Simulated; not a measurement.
# Si3B: one candidate structure, part 4 of 4

Aim: relax Si3B from this start, A15 type (Pm-3n, No. 223), and see where it ends.

DFT PBE, scalar-relativistic, plane waves, PAW. Earlier steps stand in the parts before.

## 7. Quick check of gap, pressure and forces (the lower structure)

Contents of input.yaml:

```yaml
crystal:
  lattice:
    - [3.6467026962, 0.0, 0.0]
    - [0.5246790746, 5.5828313666, 0.0]
    - [0.3306407754, 0.9810823018, 5.7671445734]
  atoms:
    - { symbol: Si, position: [0.1769068618, 0.4758319812, 0.9370721674] }
    - { symbol: Si, position: [0.6360014582, 0.570415331, 0.1616221661] }
    - { symbol: Si, position: [0.6766094397, 0.0484781387, 0.7611853205] }
    - { symbol: Si, position: [0.3457744932, 0.9519284342, 0.2488163121] }
    - { symbol: Si, position: [0.0135269808, 0.7416844203, 0.588791696] }
    - { symbol: Si, position: [0.9822628363, 0.3596732649, 0.4878646931] }
    - { symbol: B, position: [0.1661694563, 0.1174574394, 0.9214549105] }
    - { symbol: B, position: [0.5027484737, 0.2345309902, 0.3931927342] }
basis:
  ecutwfc: 420
kpoints:
  mp_grid: { grid: [6, 4, 4] }
hamiltonian:
  xc: pbe
scf:
  occupations: { method: gaussian, width: 0.1 }
  lower_state_search: "off"
output:
  forces: true
  stress: true
  eigenvalues: true
```

Launch:

```bash
dft run input.yaml --threads 1 --pin off --max-ram 2560MiB --backend cpu --events-out ev --progress --plain --runs-dir out
```

What it wrote, shortened:

```text
Warning: RAYON_NUM_THREADS=1 ignored (pool sized by the plan → 1); use --threads N
[...]
Pseudopotentials: kind: paw
Pseudopotential: Si, paw, valence charge 4, recommended cutoff 420 eV (normal), Si.paw
Pseudopotential: B, paw, valence charge 3, recommended cutoff 420 eV (normal), B.paw
Functional definition: PBE
[...]
Crystal: 8 atoms, lattice volume = 117.413 Å³
[...]
  atom   5  Si    -0.00119574     0.00564845     0.00191973
  atom   6  Si     0.02524623     0.01123177    -0.00000704
  atom   7  B     -0.01752436     0.00914602    -0.02029612
  atom   8  B     -0.00262248     0.00113284     0.00501651
[...]
--- Stress (GPa, compression-positive) ---
        0.115323       0.163456       0.134537
        0.163456      -0.076773      -0.170038
        0.134537      -0.170038       0.101387
  P = ⅓ Tr σ = 0.0466 GPa (0.466 kbar)
--- Band table (eV; the first three rows and the last of 52) ---
[... band rows left out ...]
[...]
```

Wall time 14 s (1 thread of Arm Neoverse V1, shared host); peak memory 0.37 GiB.

From the probe: pressure 0.0 GPa, largest force 0.04 eV/Å, gap on this mesh none (metal). The gap decides the next run's mesh: 10×8×8 points.

## 8. Relaxing cell and atoms (the lower structure)

input.yaml: that of step 7 with these lines changed.

```diff
@@ -17,3 +17,3 @@
 kpoints:
-  mp_grid: { grid: [6, 4, 4] }
+  mp_grid: { grid: [10, 8, 8] }
 hamiltonian:
@@ -22,3 +22,2 @@
   occupations: { method: gaussian, width: 0.1 }
-  lower_state_search: "off"
 output:
@@ -27 +26,6 @@
   eigenvalues: true
+relax:
+  adjacent_minimum: "off"
+  f_tol: 0.01
+  max_steps: 80
+  cell: { stress_tol: 0.05 }
```

Launch:

```bash
dft run input.yaml --threads 1 --pin off --max-ram 2560MiB --backend cpu --events-out ev --progress --plain --runs-dir out
```

What it wrote:

```text
Warning: RAYON_NUM_THREADS=1 ignored (pool sized by the plan → 1); use --threads N
Engine: dft, aarch64-unknown-linux-gnu
Pseudopotentials: kind: paw
Pseudopotential: Si, paw, valence charge 4, recommended cutoff 420 eV (normal), Si.paw
Pseudopotential: B, paw, valence charge 3, recommended cutoff 420 eV (normal), B.paw
Functional definition: PBE
  parameter kappa = 0.804
  parameter beta = 0.06672455060314922
  exchange = pbe_x(kappa = kappa, mu = beta*pi^2/3)
  correlation = pbe_c(beta = beta)
Crystal: 8 atoms, lattice volume = 117.413 Å³
Basis set: ecut = 420 eV, 2301 PW (Γ), exchange–correlation on 50×80×80 points (8 copies of the dense FFT grid, shifted against one another)
Bands: 23, of which v1, the nominal top of the filled ones, is band 15 counted from 1 (14 counted from 0)
Symmetry: 1 space group operations
Space group: P1 (ITA 1), of the structure as read, at distance tolerance 4.9e-5 Å
k-points: 324 of 640 (time reversal used)
Non-local potential: Si, projectors of the file, l = 0: 2, l = 1: 2, l = 2: 2
Non-local potential: B, projectors of the file, l = 0: 2, l = 1: 2, l = 2: 1
PAW form: soft (Blöchl's): semilocal exchange-correlation on the pseudo side does not see the compensation charge
PAW one-centre angular grid: Si, 110 points (default); XC on 64 Gauss nodes
PAW one-centre angular grid: B, 110 points (default); XC on 64 Gauss nodes
Initial density: superposition of atomic densities (neutral atoms: chi_scale 0, normalization atom), corrected by the library's trained network
Initial wavefunctions: pseudopotential atomic-orbital guess
Functional: x = pbe(κ = 0.804, μ = 0.2195149727645171), c = pbe(β = 0.06672455060314922)
SCF iter   1: F=—  HF=-4123.827576 eV  |F-HF|=—  |Δ(HF+E_count)|=         —  Δρ=4.60e-3  dr2=3.90e-2  ethr=1.77e-3  ⟨swp⟩=6.8  Hψ=43882  notcnv=0  defer=3
preconditioner: auto → Kerker (q_TF=auto, 2.173 Å⁻¹)  [metal: Δε(μ)=0.014 eV  Ē_g=8.267 eV  σ=0.100 eV  W_gap=0.08  n_scr=20 (ndim 8)  ℏωp=18.8 eV  f_vac=0.000  D(μ)=1.05/eV (n_scr^D=4)]
SCF iter   2: F=—  HF=-4123.823309 eV  |F-HF|=—  |Δ(HF+E_count)|=   4.27e-3  Δρ=2.58e-3  dr2=1.09e-2  ethr=1.30e-4  ⟨swp⟩=1.0  Hψ=10044  notcnv=0  defer=4
SCF iter   3: F=—  HF=-4123.821421 eV  |F-HF|=—  |Δ(HF+E_count)|=   1.89e-3  Δρ=3.91e-4  dr2=2.60e-4  ethr=3.63e-5  ⟨swp⟩=2.6  Hψ=11189  notcnv=0  defer=4
SCF iter   4: F=—  HF=-4123.821408 eV  |F-HF|=—  |Δ(HF+E_count)|=   1.33e-5  Δρ=1.10e-4  dr2=1.94e-5  ethr=8.67e-7  ⟨swp⟩=2.2  Hψ=11433  notcnv=0  defer=4
SCF iter   5: F=—  HF=-4123.821393 eV  |F-HF|=—  |Δ(HF+E_count)|=   1.49e-5  Δρ=2.85e-5  dr2=1.96e-6  ethr=6.47e-8  ⟨swp⟩=2.1  Hψ=11598  notcnv=0  defer=4
SCF iter   6: F=—  HF=-4123.821393 eV  |F-HF|=—  |Δ(HF+E_count)|=   1.12e-7  Δρ=8.11e-6  dr2=1.39e-7  ethr=6.55e-9  ⟨swp⟩=2.9  Hψ=11645  notcnv=0  defer=4
SCF iter   7: F=-4123.821393 eV  HF=-4123.821393 eV  |F-HF|=1.08e-9  |Δ(HF+E_count)|=   1.74e-8  Δρ=1.66e-6  dr2=5.91e-9  ethr=3.33e-10  ⟨swp⟩=9.0  Hψ=34418  notcnv=0
SCF 1 converged in 7 iterations: F = -4123.821393 eV  dr2 = 5.91e-9
relax step   1: F+E_penalty+E_count = -4123.82139333 eV  Δ(F+E_penalty+E_count) = +0.000e0 eV  max|allowed force component| = 2.623e-2 eV/Å  Δτ_max = 0.0000 Å  P = -0.002 GPa  Ω = 117.413 Å³  (7 SCF iters, dr2 threshold 1.00e-7 eV, accepted)
Crystal: 8 atoms, lattice volume = 117.410 Å³
Initial density: handed on by an earlier stage of this run
Initial wavefunctions: those handed on with the density
iter 1 solved again at ethr=9.81e-8 eV; its pass at ethr=3.10e-3 eV (dr2=2.94e-5 eV) is discarded
SCF iter   1: F=—  HF=-4123.821595 eV  |F-HF|=—  |Δ(HF+E_count)|=         —  Δρ=1.69e-4  dr2=3.35e-5  ethr=9.81e-8  ⟨swp⟩=2.7  Hψ=41868  notcnv=0
preconditioner: auto → Kerker (q_TF=auto, 2.173 Å⁻¹)  [metal: Δε(μ)=0.003 eV  Ē_g=8.265 eV  σ=0.100 eV  W_gap=0.02  n_scr=20 (ndim 8)  ℏωp=18.8 eV  f_vac=0.000  D(μ)=1.07/eV (n_scr^D=4)]
SCF iter   2: F=—  HF=-4123.821572 eV  |F-HF|=—  |Δ(HF+E_count)|=   2.28e-5  Δρ=9.69e-5  dr2=1.09e-5  ethr=9.81e-8  ⟨swp⟩=1.0  Hψ=7452  notcnv=0
SCF iter   3: F=—  HF=-4123.821570 eV  |F-HF|=—  |Δ(HF+E_count)|=   2.38e-6  Δρ=9.42e-6  dr2=1.32e-7  ethr=3.63e-8  ⟨swp⟩=2.1  Hψ=12212  notcnv=0
SCF iter   4: F=-4123.821570 eV  HF=-4123.821570 eV  |F-HF|=1.38e-9  |Δ(HF+E_count)|=   9.02e-9  Δρ=3.19e-6  dr2=1.60e-8  ethr=1.78e-10  ⟨swp⟩=5.0  Hψ=29648  notcnv=0
SCF 2 converged in 4 iterations: F = -4123.821570 eV  dr2 = 1.60e-8
relax step   2: F+E_penalty+E_count = -4123.82156951 eV  Δ(F+E_penalty+E_count) = -1.762e-4 eV  max|allowed force component| = 1.564e-2 eV/Å  Δτ_max = 0.0020 Å  P = +0.000 GPa  Ω = 117.410 Å³  energy of the carried Pulay correction = +9.970e-7 eV  (4 SCF iters, dr2 threshold 5.35e-8 eV, accepted)
Crystal: 8 atoms, lattice volume = 117.412 Å³
iter 1 solved again at ethr=1.09e-7 eV; its pass at ethr=3.10e-3 eV (dr2=3.27e-5 eV) is discarded
SCF iter   1: F=—  HF=-4123.821653 eV  |F-HF|=—  |Δ(HF+E_count)|=         —  Δρ=1.75e-4  dr2=3.54e-5  ethr=1.09e-7  ⟨swp⟩=2.9  Hψ=42612  notcnv=0
preconditioner: auto → Kerker (q_TF=auto, 2.173 Å⁻¹)  [metal: Δε(μ)=0.012 eV  Ē_g=8.264 eV  σ=0.100 eV  W_gap=0.07  n_scr=20 (ndim 8)  ℏωp=18.8 eV  f_vac=0.000  D(μ)=1.08/eV (n_scr^D=4)]
SCF iter   2: F=—  HF=-4123.821633 eV  |F-HF|=—  |Δ(HF+E_count)|=   1.93e-5  Δρ=1.01e-4  dr2=1.12e-5  ethr=1.09e-7  ⟨swp⟩=1.0  Hψ=7452  notcnv=0
SCF iter   3: F=—  HF=-4123.821628 eV  |F-HF|=—  |Δ(HF+E_count)|=   4.95e-6  Δρ=9.08e-6  dr2=1.09e-7  ethr=3.72e-8  ⟨swp⟩=2.0  Hψ=11775  notcnv=0
SCF iter   4: F=-4123.821628 eV  HF=-4123.821628 eV  |F-HF|=1.25e-9  |Δ(HF+E_count)|=   6.38e-9  Δρ=2.78e-6  dr2=7.50e-9  ethr=5.10e-11  ⟨swp⟩=5.3  Hψ=29966  notcnv=0
SCF 3 converged in 4 iterations: F = -4123.821628 eV  dr2 = 7.50e-9
relax step   3: F+E_penalty+E_count = -4123.82162838 eV  Δ(F+E_penalty+E_count) = -5.888e-5 eV  max|allowed force component| = 6.648e-3 eV/Å  Δτ_max = 0.0028 Å  P = +0.006 GPa  Ω = 117.412 Å³  energy of the carried Pulay correction = +3.709e-7 eV  (4 SCF iters, dr2 threshold 1.53e-8 eV, accepted)
Initial wavefunctions: pseudopotential atomic-orbital guess (no wavefunctions were taken with the density)
iter 1 solved again at ethr=6.95e-7 eV; its pass at ethr=3.10e-3 eV (dr2=2.09e-4 eV) is discarded
SCF iter   1: F=—  HF=-4123.821644 eV  |F-HF|=—  |Δ(HF+E_count)|=         —  Δρ=4.00e-6  dr2=1.07e-8  ethr=6.95e-7  ⟨swp⟩=3.0  Hψ=62603  notcnv=0
eigensolver tolerance schedule: the retry pair's looser diagonalisation over-reported the residual by 19546.93 of it (diagonalisation noise at an unbounded share of the residual, at the tolerance the schedule requests for it); recorded, not acted on — ethr = c·dr2/N_el stays at c = 1.0e-1
SCF iter   2: F=—  HF=-4123.821627 eV  |F-HF|=—  |Δ(HF+E_count)|=   1.64e-5  Δρ=2.12e-6  dr2=3.64e-9  ethr=3.56e-11  ⟨swp⟩=3.1  Hψ=16926  notcnv=0
SCF iter   3: F=—  HF=-4123.821627 eV  |F-HF|=—  |Δ(HF+E_count)|=   2.33e-9  Δρ=1.04e-6  dr2=1.08e-9  ethr=1.21e-11  ⟨swp⟩=1.0  Hψ=7452  notcnv=0
SCF iter   4: F=-4123.821627 eV  HF=-4123.821627 eV  |F-HF|=8.19e-12  |Δ(HF+E_count)|=  5.77e-10  Δρ=1.73e-7  dr2=3.06e-11  ethr=1.00e-12  ⟨swp⟩=3.8  Hψ=33059  notcnv=0
SCF 4 converged in 4 iterations: F = -4123.821627 eV  dr2 = 3.06e-11
relax step   4: F+E_penalty+E_count = -4123.82162734 eV  Δ(F+E_penalty+E_count) = +1.047e-6 eV  max|allowed force component| = 6.670e-3 eV/Å  Δτ_max = 0.0000 Å  P = +0.006 GPa  Ω = 117.412 Å³  stress off target by 3.99e-2 GPa  SCF on the basis re-selected at this cell (its energy is not comparable with the rows above)  (4 SCF iters)
basis re-selected at this cell: Δ(F+E_penalty+E_count) = +1.047e-6 eV, ΔP = -0.000 GPa vs the last step (what re-selecting the basis moved, of the pressure what is left beyond the Pulay correction that the steps carried, after the strain that the cell walked since its last selection, with what the two solves' SCF thresholds leave and, on support functions, any second-order correction that the steps lacked; it is no measure of the basis error at this ecutwfc). This SCF's stress stands 3.99e-2 GPa from its target on what of the cell is left free (relax.cell.stress_tol is 5.00e-2 GPa) and its largest allowed force component is 6.67e-3 eV/Å (relax.f_tol is 1.00e-2 eV/Å): within both
SCF converged after 4 iterations
Free energy (F): -4123.821627 eV
Harris-Foulkes:  -4123.821627 eV  (|F-HF|=8.19e-12)
Internal energy: -4123.816213 eV  (E = F + TS)
E sigma→0 (E₀):  -4123.818920 eV
Entropy (-TS):   -0.005415 eV (-0.677 meV/atom)
Fermi energy:    8.250316 eV
--- Per-component energies (eV) ---
  E_band       = 84.075450
  E_kinetic    = 338.665133
  E_local      = -144.452539  (includes V_loc(G=0)·N_el)
  E_nonlocal   = 177.727076
  E_hartree    = 44.698282
  E_xc         = -396.242591
  E_vxc        = -358.034386  (∫ρ·V_xc dr)
  E_paw        = -3232.812251  (= ΣΔE_a)
  E_vpaw       = -19.226450  (= ΣTr[D̂ρ^β])
  E_aug_tail   = 0.000033  (compensation charges beyond the density's cutoff)
  E_ewald      = -911.399357
  E_smearing   = -0.005415  (= −TS)
  E_closure    = 0.000000  (closes the sum)
  Σ components = -4123.821627   (vs F -4123.821627, Δ=0.00e0)
--- Forces (eV/Å), atoms counted from 1 ---
  atom   1  Si     0.00150578    -0.00061475     0.00150917
  atom   2  Si    -0.00135412     0.00278732     0.00343839
  atom   3  Si     0.00403843     0.00031380     0.00667003
  atom   4  Si     0.00164834    -0.00168330    -0.00111061
  atom   5  Si    -0.00213299    -0.00264441     0.00008226
  atom   6  Si    -0.00198223     0.00169824    -0.00489523
  atom   7  B     -0.00135064    -0.00108975    -0.00289396
  atom   8  B     -0.00037377     0.00123317    -0.00279906
  max |Σ_I F_I| component: 1.20e-6 eV/Å
--- Stress (GPa, compression-positive) ---
       -0.014326      -0.002913      -0.003083
       -0.002913       0.028732      -0.020441
       -0.003083      -0.020441       0.002189
  P = ⅓ Tr σ = 0.0055 GPa (0.055 kbar)
--- Band table (eV; the first three rows and the last of 324) ---
  k-point 0: bands = ["-5.1946", "-1.5449", "-1.3059", "-0.3760", "-0.2341", "1.9638", "2.2164", "4.4911", "4.6773", "5.4191", "5.6823", "7.0756", "7.3561", "8.1598", "8.6514", "9.6462", "10.2527", "10.8427", "10.9646", "11.3617", "11.6301", "12.1777", "12.6451"]
  k-point 1: bands = ["-5.1356", "-2.1687", "-0.9147", "-0.4649", "0.2705", "1.4588", "2.8055", "3.8420", "4.8264", "5.6111", "6.0907", "6.8941", "7.2245", "8.1568", "8.4892", "9.5389", "10.0766", "10.6290", "11.0432", "11.3835", "11.7956", "12.3705", "12.6150"]
  k-point 2: bands = ["-4.9627", "-2.8836", "-0.8274", "-0.2045", "0.9695", "1.1384", "3.0778", "3.5168", "4.9921", "5.5690", "6.2687", "6.8521", "7.2810", "7.8495", "8.1412", "9.3370", "9.7073", "10.7877", "11.0775", "11.5345", "11.9421", "12.2978", "12.8132"]
  k-point 323: bands = ["-2.1078", "-1.6333", "-1.3316", "-0.5706", "-0.1936", "0.1503", "1.5736", "2.0011", "5.3025", "5.4601", "5.8864", "6.2870", "6.6280", "6.8286", "7.2791", "8.7142", "9.0053", "9.5776", "10.1666", "10.5303", "10.8499", "11.5301", "12.3789"]
--- Relaxed structure (3 steps of the walk, 3 accepted, 1 SCFs on fresh bases) ---
  F+E_penalty+E_count = -4123.82162734 eV   max|allowed force component| = 6.670e-3 eV/Å   (the final SCF, on the basis selected at the relaxed cell)
  cell:  # Å, volume = 117.4119 Å³
    - [3.644701500423054, 0.0005143293961435433, 0.002698675657765321]
    - [0.525178547381017, 5.58252228401709, 0.001913066934123166]
    - [0.3348655714700326, 0.9826367428248388, 5.771173966689185]
  atoms:
    - { symbol: Si, position: [0.17694683607504957, 0.47608115928178185, 0.9364054680145081] }
    - { symbol: Si, position: [0.6356626751300305, 0.5701771807743385, 0.1611268478162326] }
    - { symbol: Si, position: [0.6770538637153658, 0.04863246437097127, 0.7618050752186872] }
    - { symbol: Si, position: [0.3458646973619881, 0.9519570481830018, 0.24927185626137147] }
    - { symbol: Si, position: [0.013065019770580333, 0.7417661074193747, 0.5882337013443495] }
    - { symbol: Si, position: [0.9823207876820342, 0.35980818685140264, 0.48752861555754007] }
    - { symbol: B, position: [0.16630341140760596, 0.11727832538098254, 0.9220651251946126] }
    - { symbol: B, position: [0.5027827088573454, 0.2342995276381466, 0.3935633104926994] }
```

Run time: 6.3 min. Hardware: 1 thread of Arm Neoverse V1, shared host; peak memory 0.95 GiB.

The steps of the relaxation:

```csv
step,E - E(step 1) (eV/cell),largest force component (eV/Å),pressure (GPa),volume (Å³)
1,0.0000,0.0262,0.00,117.41
2,-0.0002,0.0156,0.00,117.41
3,-0.0002,0.0066,0.01,117.41
4,-0.0002,0.0067,0.01,117.41
```

Step 1 is the start. Step 4 repeats the geometry before it on a plane-wave basis chosen anew for that cell, so its energy need not be comparable with the rows above.

|  | before | after | change |
| --- | --- | --- | --- |
| a (Å) | 3.647 | 3.645 | -0.1 % |
| b (Å) | 5.607 | 5.607 | 0.0 % |
| c (Å) | 5.859 | 5.864 | +0.1 % |
| α (°) | 80.10 | 80.07 | 0.0 % |
| β (°) | 86.77 | 86.68 | -0.1 % |
| γ (°) | 84.63 | 84.62 | 0.0 % |
| volume (Å³/atom) | 14.68 | 14.68 | 0.0 % |
| shortest distance (Å) | 2.031 | 2.032 | 0.0 % |
| space group (0.01 Å) | P1 | P1 | same |

## 9. What came out

The summary covers parts 1 to 4.

Formation energies count from the elements, computed with the same settings in runs not shown here.

| candidate | start | space group at the end | atoms | volume (Å³/atom) | energy above the lowest (meV/atom) | gap on the mesh (eV) | formation energy (eV/atom) |
| --- | --- | --- | --- | --- | --- | --- | --- |
| A' | from a rattle test | P1 | 8 | 14.68 | 0.0 | 0.00 | +0.358 |
| A | A15 type (Pm-3n, No. 223) | Pm-3n | 8 | 12.67 | 700.6 | 0.00 | +1.059 |

What this shows: A' (P1) is lowest, 701 meV/atom under A. Other structures, not tried here, may lie lower. The lowest formation energy here, +0.36 eV/atom, is positive, so the elements lie lower than the structures tried; another structure of the compound can lie lower.
